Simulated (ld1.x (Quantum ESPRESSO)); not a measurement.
# Holmium: generating and testing a TM potential

Do these settings give a usable potential? It is generated, then checked for transferability, scattering, ghosts and hardness.

Method: ld1.x (Quantum ESPRESSO) 7.5, PBE, scalar-relativistic.

## (1) Starting point

Typed settings, in words:

- element: holmium (Ho, Z = 67)
- type: norm-conserving Troullier–Martins (Kleinman–Bylander form)
- frozen core: [Kr] 4d10
- valence charge: 21
- reference configuration: 4f11 5s2 5p6 5d0 6s1.75 6p0.25
- partial waves: 5p (bound): rc 2.50 bohr; 5d (bound, empty): rc 2.00 bohr; 4f (bound): rc 1.30 bohr; 5s (bound): rc 1.75 bohr
- occupied shells without a wave: 6p, 6s
- local potential: the s channel
- core correction: not asked for

An earlier all-electron run gives the scale for the radii.

All-electron outer shells of the reference configuration (PBE, scalar-relativistic, ld1.x):

```csv
shell,level (eV),outermost node (bohr),outermost maximum (bohr)
4p,-303.37,0.27,0.51
4d,-159.53,0.25,0.53
5s,-50.77,0.61,1.14
5p,-26.26,0.66,1.29
6s,-4.01,1.54,3.39
4f,-3.53,–,0.53
6p,-1.33,1.89,4.75
5d,-1.32,0.75,2.08
```

## (2) Generating the potential

The input, Ho.in:

```
 &input
   title='Ho', zed=67., rel=1, dft='PBE', iswitch=3,
   config='[Xe] 4f11 5d0 6s1.75 6p0.25',
   nld=4, rlderiv=2.70, eminld=-6.0, emaxld=5.0, deld=0.02
 /
 &inputp
   pseudotype=2, tm=.true., lloc=0,
   nlcc=.false.,
   file_pseudopw='Ho.UPF', file_wfcaegen='ae.wfc', file_wfcncgen='nc.wfc', file_beta='beta', file_chi='chi'
 /
4
5P  2  1   6.00   0.00  2.50  2.50  0.0
5D  3  2   0.00   0.00  2.00  2.00  0.0
4F  4  3  11.00   0.00  1.30  1.30  0.0
5S  1  0   2.00   0.00  1.75  1.75  0.0
 &test
   configts(1)='4f11 5s2 5p6 5d0 6s1.75 6p0.25'
 /
```

Launch:

```sh
$ ld1.x < Ho.in > Ho.out
```

Output in Ho.out (without the banner and most projector matrices):

```text
     Program LD1 v.7.5
     --------------------------- All-electron run ----------------------------

     Ho
     scalar relativistic calculation

     atomic number is 67.00
     dft =PBE   lsd =0 sic =0 latt =0  beta=0.20 tr2=1.0E-14
     Exchange-correlation= PBE
                           (   1   4   3   4   0   0   0)
     mesh =1265 r(mesh) =  99.01857 a.u. xmin = -7.00 dx = 0.01250
     1 Ry =  13.60569312 eV, c = 137.03599908

     n l     nl                  e(Ry)          e(Ha)          e(eV)
     1 0     1S 1( 2.00)     -4079.2733     -2039.6366    -55501.3405
     2 0     2S 1( 2.00)      -682.3395      -341.1697     -9283.7014
     2 1     2P 1( 6.00)      -604.4409      -302.2205     -8223.8376
     3 0     3S 1( 2.00)      -152.4178       -76.2089     -2073.7498
     3 1     3P 1( 6.00)      -128.6177       -64.3089     -1749.9332
     4 0     4S 1( 2.00)       -30.1276       -15.0638      -409.9070
     4 1     4P 1( 6.00)       -22.2973       -11.1487      -303.3705
     3 2     3D 1(10.00)       -98.4425       -49.2213     -1339.3787
     5 0     5S 1( 2.00)        -3.7317        -1.8658       -50.7721
     5 1     5P 1( 6.00)        -1.9300        -0.9650       -26.2595
     4 2     4D 1(10.00)       -11.7255        -5.8628      -159.5342
     4 3     4F 1(11.00)        -0.2591        -0.1296        -3.5257
     5 2     5D 1( 0.00)        -0.0968        -0.0484        -1.3164
     6 0     6S 1( 1.75)        -0.2949        -0.1474        -4.0120
     6 1     6P 1( 0.25)        -0.0974        -0.0487        -1.3252

     final scf error:  8.1E-15 reached in  26 iterations

     Etot =  -25232.655160 Ry,  -12616.327580 Ha, -343307.762781 eV

     Ekin =   27292.025284 Ry,   13646.012642 Ha,  371326.920719 eV
     Encl =  -61838.499666 Ry,  -30919.249833 Ha, -841355.649636 eV
     Eh   =    9854.297258 Ry,    4927.148629 Ha,  134074.544432 eV
     Exc  =    -540.478036 Ry,    -270.239018 Ha,   -7353.578296 eV

     normalization and overlap integrals

     s(1S/1S) =  1.000000  <r> =   0.0207  <r2> =    0.0006  r(max) =   0.0132
     s(2S/2S) =  1.000000  <r> =   0.0881  <r2> =    0.0092  r(max) =   0.0749
     s(2P/2P) =  1.000000  <r> =   0.0781  <r2> =    0.0074  r(max) =   0.0605
     s(3S/3S) =  1.000000  <r> =   0.2298  <r2> =    0.0604  r(max) =   0.2113
     s(3P/3P) =  1.000000  <r> =   0.2289  <r2> =    0.0607  r(max) =   0.2086
     s(4S/4S) =  1.000000  <r> =   0.5188  <r2> =    0.3038  r(max) =   0.4821
     s(4P/4P) =  1.000000  <r> =   0.5501  <r2> =    0.3443  r(max) =   0.5068
     s(3D/3D) =  1.000000  <r> =   0.2079  <r2> =    0.0507  r(max) =   0.1687
     s(5S/5S) =  1.000000  <r> =   1.2767  <r2> =    1.8373  r(max) =   1.1420
     s(5P/5P) =  1.000000  <r> =   1.5207  <r2> =    2.6396  r(max) =   1.2941
     s(4D/4D) =  1.000000  <r> =   0.5964  <r2> =    0.4131  r(max) =   0.5261
     s(4F/4F) =  1.000001  <r> =   0.8551  <r2> =    1.0265  r(max) =   0.5261
     s(5D/5D) =  1.000000  <r> =   3.4873  <r2> =   15.8485  r(max) =   2.0809
     s(6S/6S) =  1.000000  <r> =   4.0384  <r2> =   18.6126  r(max) =   3.3882
     s(6P/6P) =  1.000000  <r> =   5.8759  <r2> =   40.0440  r(max) =   4.7484

     ------------------------ End of All-electron run ------------------------

     --------------------- Generating NC pseudopotential ---------------------

      Generating local pot.: lloc=0, matching radius rcloc =   1.7500

      Wfc   5P  rcut= 2.510  Using Troullier-Martins method

      Wfc   5D  rcut= 2.004  Using Troullier-Martins method

      Wfc   4F  rcut= 1.310  Using Troullier-Martins method

     ------------------- End of pseudopotential generation -------------------

     [... the all-electron block is printed once more ...]


     Computing logarithmic derivative in   2.68875

       Warning: n=2, l=1 expected 0 nodes, found 1
       Setting wfc to zero for this iteration
       (This warning will only be printed once per wavefunction)

     Computing logarithmic derivative in   2.68875
     Computing the partial wave expansion
       no projector for channel:   0
     R is outside the sphere for l=    1 j= 0.00
     R is outside the sphere for l=    2 j= 0.00
     R is outside the sphere for l=    3 j= 0.00

     ---------------------- Testing the pseudopotential ----------------------

     Ho
     scalar relativistic calculation

     atomic number is 67.00   valence charge is 21.00
     dft =PBE   lsd =0 sic =0 latt =0  beta=0.20 tr2=1.0E-14
     mesh =1265 r(mesh) =  99.01857 xmin = -7.00 dx = 0.01250

     n l     nl             e AE (Ry)        e PS (Ry)    De AE-PS (Ry)
     4 3     4F   1(11.00)       -0.25913       -0.25913       -0.00000
     1 0     5S   1( 2.00)       -3.73168       -3.73168        0.00000
     2 1     5P   1( 6.00)       -1.93004       -1.93004       -0.00000
     3 2     5D   1( 0.00)       -0.09675       -0.09675       -0.00000
     2 0     6S   1( 1.75)       -0.29487       -0.31978        0.02490  !
     3 1     6P   1( 0.25)       -0.09740       -0.09877        0.00137

     eps = 6.5E-15  iter = 36

     Etot =  -25232.655160 Ry,  -12616.327580 Ha, -343307.762781 eV
     Etotps =  -331.516781 Ry,    -165.758391 Ha,   -4510.515594 eV

     Ekin =     357.465838 Ry,     178.732919 Ha,    4863.570494 eV
     Encl =    -681.317061 Ry,    -340.658531 Ha,   -9269.790854 eV
     Ehrt =     318.952374 Ry,     159.476187 Ha,    4339.568123 eV
     Ecxc =     -32.774758 Ry,     -16.387379 Ha,    -445.923293 eV
     Epseu=    -293.843175 Ry,    -146.921587 Ha,   -3997.940065 eV

     ---------------------- End of pseudopotential test ----------------------
```

Wall time 3.4 s (1 thread, shared host). (Generation and the later configuration tests together.)

All-electron and pseudo partial waves u(r) = r·R(r), from the program's wave files:

```
r (bohr)    5d AE   5d PS    5s AE   5s PS
   0.125   0.1330  0.0009   0.2127  0.1030
   0.250  -0.0129  0.0071   0.0593  0.2090
   0.375  -0.1785  0.0231  -0.5194  0.3208
   0.500  -0.1970  0.0515  -0.4173  0.4407
   0.625  -0.1154  0.0930   0.0410  0.5686
   0.750   0.0032  0.1461   0.4997  0.7000
   0.875   0.1228  0.2071   0.8211  0.8241
   1.000   0.2284  0.2713   0.9922  0.9235
   1.125   0.3154  0.3337   1.0447  0.9795
   1.250   0.3840  0.3900   1.0170  0.9802
   1.375   0.4360  0.4371   0.9414  0.9282
   1.500   0.4741  0.4740   0.8418  0.8393
   1.625   0.5008  0.5006   0.7344  0.7342
   1.750   0.5184  0.5184   0.6289  0.6289
   1.875   0.5289  0.5289   0.5311  0.5311
   2.000   0.5340  0.5340   0.4436  0.4436
   2.125   0.5347  0.5347   0.3674  0.3674
   2.250   0.5324  0.5324   0.3021  0.3021
   2.375   0.5276  0.5276   0.2471  0.2471
   2.500   0.5211  0.5211   0.2012  0.2012
   2.625   0.5133  0.5133   0.1632  0.1632
   2.750   0.5046  0.5046   0.1319  0.1319
   2.875   0.4953  0.4953   0.1064  0.1064
   3.000   0.4856  0.4856   0.0856  0.0856
   3.125   0.4757  0.4757   0.0688  0.0688
   3.250   0.4657  0.4657   0.0552  0.0552
```

(Continued in part 2 of 2.)
